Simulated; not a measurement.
**AlCu3: what a guessed cell relaxes into**

The task: take a trial cell of AlCu3 to zero force and stress, then test the end with a random kick.

Program: an electronic-structure code. Level of theory: DFT PBE, scalar-relativistic, plane waves, PAW. These are calculated values, not measurements.

1 further run of the same task is left out (it didn't finish). Runs told in other sessions of the task aren't counted.

## Step 1: Starting point

Symmetry: Pmmm, No. 47, orthorhombic system. The conventional cell has a = 2.749 Å, b = 3.444 Å, c = 5.328 Å, α = 90.00°, β = 90.00°, γ = 90.00°. Al (site symmetry mmm) is surrounded by 10 Cu at 2.58 to 2.66 Å and 2 Al at 2.75 Å. Cu (site symmetry mm2) is surrounded by 8 Cu at 2.56 to 2.75 Å and 4 Al at 2.58 Å. Cu (site symmetry mmm) has 10 Cu at 2.56 to 2.75 Å and 2 Al at 2.66 Å in its first shell of neighbours.

Coordinates:

```xyz
4
Lattice="2.7485 0.0000 0.0000 0.0000 3.4441 0.0000 0.0000 0.0000 5.3279" Properties=species:S:1:pos:R:3 pbc="T T T"
Al    1.3743    1.7221    0.0000
Cu    0.0000    0.0000    3.9761
Cu    0.0000    0.0000    1.3518
Cu    1.3743    1.7221    2.6640
```

The start is the relaxed end of an invented cell (made as: elements ordered on the sites of the Al type, Cu/Al on Al (Pmmm, No. 47)), taken up again for a closer look.

## Step 2: Probe: one point on a coarse mesh

input.yaml reads:

```yaml
crystal:
  lattice:
    - [2.7485479, 0.0, 0.0]
    - [0.0, 3.4441079, 0.0]
    - [0.0, 0.0, 5.3279018]
  atoms:
    - { symbol: Al, position: [0.5, 0.5, 0.0] }
    - { symbol: Cu, position: [0.0, 0.0, 0.746273] }
    - { symbol: Cu, position: [0.0, 0.0, 0.253727] }
    - { symbol: Cu, position: [0.5, 0.5, 0.5] }
basis:
  ecutwfc: 420
kpoints:
  mp_grid: { grid: [6, 6, 4] }
hamiltonian:
  xc: pbe
scf:
  occupations: { method: gaussian, width: 0.1 }
  lower_state_search: "off"
output:
  forces: true
  stress: true
  eigenvalues: true
```

The run is started by

```console
$ dft run input.yaml --threads 1 --pin off --max-ram 3072MiB --backend cpu --events-out ev --progress --plain --runs-dir out
```

Standard output, cut to the lines that bear on the results:

```text
Warning: RAYON_NUM_THREADS=1 ignored (pool sized by the plan → 1); use --threads N
[...]
Pseudopotentials: kind: paw
Pseudopotential: Al, paw, valence charge 3, recommended cutoff 420 eV (normal), Al.paw
Pseudopotential: Cu, paw, valence charge 19, recommended cutoff 420 eV (normal), Cu.paw
Functional definition: PBE
[...]
Crystal: 4 atoms, lattice volume = 50.435 Å³
Basis set: ecut = 420 eV, 999 PW (Γ), exchange–correlation on 40×48×72 points (8 copies of the dense FFT grid, shifted against one another)
Bands: 36, of which v1, the nominal top of the filled ones, is band 30 counted from 1 (29 counted from 0)
Symmetry: 8 space group operations
Space group: Pmmm (ITA 47), of the structure as read, at distance tolerance 3.7e-5 Å
[...]
SCF converged after 8 iterations
Free energy (F): -20413.525079 eV
[...]
E sigma→0 (E₀):  -20413.520306 eV
Entropy (-TS):   -0.009547 eV (-2.387 meV/atom)
Fermi energy:    14.725607 eV
[...]
--- Forces (eV/Å), atoms counted from 1 ---
  atom   1  Al     0.00000000     0.00000000     0.00000000
  atom   2  Cu     0.00000000     0.00000000    -0.03491625
  atom   3  Cu     0.00000000     0.00000000     0.03491625
  atom   4  Cu     0.00000000     0.00000000     0.00000000
[...]
--- Stress (GPa, compression-positive) ---
       -0.653081       0.000000       0.000000
        0.000000       1.083029       0.000000
        0.000000       0.000000      -0.932588
  P = ⅓ Tr σ = -0.1675 GPa (-1.675 kbar)
--- Band table (eV; the first three rows and the last of 48) ---
[...]
```

Run time: 4.6 s. Hardware: 1 thread of Arm Neoverse V2, shared host; peak memory 0.34 GiB.

The probe gives pressure -0.2 GPa, largest force 0.03 eV/Å, gap on this mesh none (metal). The relaxation goes to the converged mesh at once.

## Step 3: Relaxation on the finer mesh

input.yaml: that of step 2 with these lines changed.

```diff
@@ -13,3 +13,3 @@
 kpoints:
-  mp_grid: { grid: [6, 6, 4] }
+  mp_grid: { grid: [16, 14, 10] }
 hamiltonian:
@@ -18,3 +18,2 @@
   occupations: { method: gaussian, width: 0.1 }
-  lower_state_search: "off"
 output:
@@ -23 +22,10 @@
   eigenvalues: true
+  write_density: true
+  write_potential: true
+  elf: true
+  volumetric_format: npy
+relax:
+  adjacent_minimum: "off"
+  f_tol: 0.01
+  max_steps: 80
+  cell: { stress_tol: 0.05 }
```

The run is started by

```console
$ dft run input.yaml --threads 1 --pin off --max-ram 3072MiB --backend cpu --events-out ev --progress --plain --runs-dir out
```

Standard output, cut to the lines that bear on the results:

```text
Warning: RAYON_NUM_THREADS=1 ignored (pool sized by the plan → 1); use --threads N
[...]
Pseudopotentials: kind: paw
Pseudopotential: Al, paw, valence charge 3, recommended cutoff 420 eV (normal), Al.paw
Pseudopotential: Cu, paw, valence charge 19, recommended cutoff 420 eV (normal), Cu.paw
Functional definition: PBE
[...]
Crystal: 4 atoms, lattice volume = 50.435 Å³
[...]
--- Relaxed structure (1 steps of the walk, 1 accepted, 1 SCFs on fresh bases) ---
  F+E_penalty+E_count = -20413.58599899 eV   max|allowed force component| = 4.102e-3 eV/Å   (the final SCF, on the basis selected at the relaxed cell)
  cell:  # Å, volume = 50.4355 Å³
    - [2.7485479, 0.0, 0.0]
    - [0.0, 3.4441079, 0.0]
    - [0.0, 0.0, 5.3279018]
  atoms:
    - { symbol: Al, position: [0.5, 0.5, 0.0] }
    - { symbol: Cu, position: [0.0, 0.0, 0.746273] }
    - { symbol: Cu, position: [0.0, 0.0, 0.253727] }
    - { symbol: Cu, position: [0.5, 0.5, 0.5] }
```

It took 93 s on 1 thread of Arm Neoverse V2, shared host; peak memory 0.78 GiB.

The steps of the relaxation:

| step | E - E(step 1) (eV/cell) | largest force component (eV/Å) | pressure (GPa) | volume (Å³) |
| --- | --- | --- | --- | --- |
| 1 | 0.0000 | 0.0041 | -0.02 | 50.44 |
| 2 | 0.0000 | 0.0041 | -0.02 | 50.44 |

Step 1 is the start. Step 2 repeats the geometry before it on a plane-wave basis chosen anew for that cell, so its energy need not be comparable with the rows above.

|  | before | after | change |
| --- | --- | --- | --- |
| a (Å) | 2.749 | 2.749 | 0.0 % |
| b (Å) | 3.444 | 3.444 | 0.0 % |
| c (Å) | 5.328 | 5.328 | 0.0 % |
| volume (Å³/atom) | 12.61 | 12.61 | 0.0 % |
| shortest distance (Å) | 2.564 | 2.564 | 0.0 % |
| space group (0.01 Å) | Pmmm | Pmmm | same |

The run keeps the 8 symmetry operations of the start, so it could not have lowered the symmetry.

Density in a lattice plane of the grid's cell (edges 2.75 and 5.33 Å, at 0.500 of the third edge), which holds Al and Cu.

Values in e/Å³, 12 rows by 6 columns:
```
 0.21  0.22  0.14  0.08  0.14  0.22
 0.18  0.19  0.21  0.21  0.21  0.19
 0.17  0.17  0.22  0.26  0.22  0.17
 0.16  0.20  0.38  0.66  0.38  0.20
 0.19  0.38  3.61 14.02  3.61  0.38
 0.23  0.62 11.88 63.59 11.88  0.62
 0.19  0.38  3.61 14.02  3.61  0.38
 0.16  0.20  0.38  0.66  0.38  0.20
 0.17  0.17  0.22  0.26  0.22  0.17
 0.18  0.19  0.21  0.21  0.21  0.19
 0.21  0.22  0.14  0.08  0.14  0.22
 0.23  0.22  0.09  0.04  0.09  0.22
```
Columns run along the first of these edges and rows up along the second, over one cell in 6 and 12 even steps from the bottom left corner. Atoms in the plane (fractional): Al at (0.50, 0.00), Cu at (0.50, 0.50).

ELF in the same plane.

Ten even steps from ' ' (0.04) to '@' (0.92):
```
****++::          ::++**
++++++==::      ::==++++
====++++====--====++++==
----====++++++++++====--
::::----==========----::
::::::::::::..::::::::::
::::..................::
::......::::--::::......
::......--**%%**--......
::....::==%%@@%%==::....
::......--**%%**--......
::......::::--::::......
::::..................::
::::::::::::..::::::::::
::::----==========----::
----====++++++++++====--
====++++====--====++++==
++++++==::      ::==++++
****++::          ::++**
****++::  ..::..  ::++**
```
Columns run along the first of these edges and rows up along the second, over one cell in 12 and 20 even steps from the bottom left corner. Atoms in the plane (fractional): Al at (0.50, 0.00), Cu at (0.50, 0.50).

Both are smooth fields of the valence electrons: close to the nuclei they are not physical.

Maxima of ELF outside the ion cores: 0.61 on the Al–Al line, 1.4 Å from Al; 0.56 on the Al–Cu line, 1.1 Å from Al.

## Step 4: Kick test: the unmoved cell on a coarse mesh

input.yaml reads:

```yaml
crystal:
  lattice:
    - [2.7485479, 0.0, 0.0]
    - [0.0, 3.4441079, 0.0]
    - [0.0, 0.0, 10.6558036]
  atoms:
    - { symbol: Al, position: [0.5, 0.5, 0.0] }
    - { symbol: Al, position: [0.5, 0.5, 0.5] }
    - { symbol: Cu, position: [0.0, 0.0, 0.3731365] }
    - { symbol: Cu, position: [0.0, 0.0, 0.8731365] }
    - { symbol: Cu, position: [0.0, 0.0, 0.1268635] }
    - { symbol: Cu, position: [0.0, 0.0, 0.6268635] }
    - { symbol: Cu, position: [0.5, 0.5, 0.25] }
    - { symbol: Cu, position: [0.5, 0.5, 0.75] }
basis:
  ecutwfc: 420
kpoints:
  mp_grid: { grid: [8, 6, 2] }
hamiltonian:
  xc: pbe
scf:
  occupations: { method: gaussian, width: 0.2 }
  lower_state_search: "off"
output:
  forces: true
  stress: true
  eigenvalues: true
```

The run is started by

```console
$ dft run input.yaml --threads 1 --pin off --max-ram 3072MiB --backend cpu --events-out ev --progress --plain --runs-dir out
```

Standard output, cut to the lines that bear on the results:

```text
Warning: RAYON_NUM_THREADS=1 ignored (pool sized by the plan → 1); use --threads N
[...]
Pseudopotentials: kind: paw
Pseudopotential: Al, paw, valence charge 3, recommended cutoff 420 eV (normal), Al.paw
Pseudopotential: Cu, paw, valence charge 19, recommended cutoff 420 eV (normal), Cu.paw
Functional definition: PBE
[...]
Crystal: 8 atoms, lattice volume = 100.871 Å³
[...]
  atom   5  Cu     0.00000000     0.00000000    -0.00240967
  atom   6  Cu     0.00000000     0.00000000    -0.00240967
  atom   7  Cu     0.00000000     0.00000000     0.00000000
  atom   8  Cu     0.00000000     0.00000000     0.00000000
[...]
--- Stress (GPa, compression-positive) ---
        1.499007       0.000000       0.000000
        0.000000       0.032897       0.000000
        0.000000       0.000000      -1.833752
  P = ⅓ Tr σ = -0.1006 GPa (-1.006 kbar)
--- Band table (eV; the first three rows and the last of 40) ---
[...]
```

It took 16 s on 1 thread of Arm Neoverse V2, shared host; peak memory 0.48 GiB.

The cell holds 8 atoms, 2 times the relaxed one.

[end of part 1 of 3]
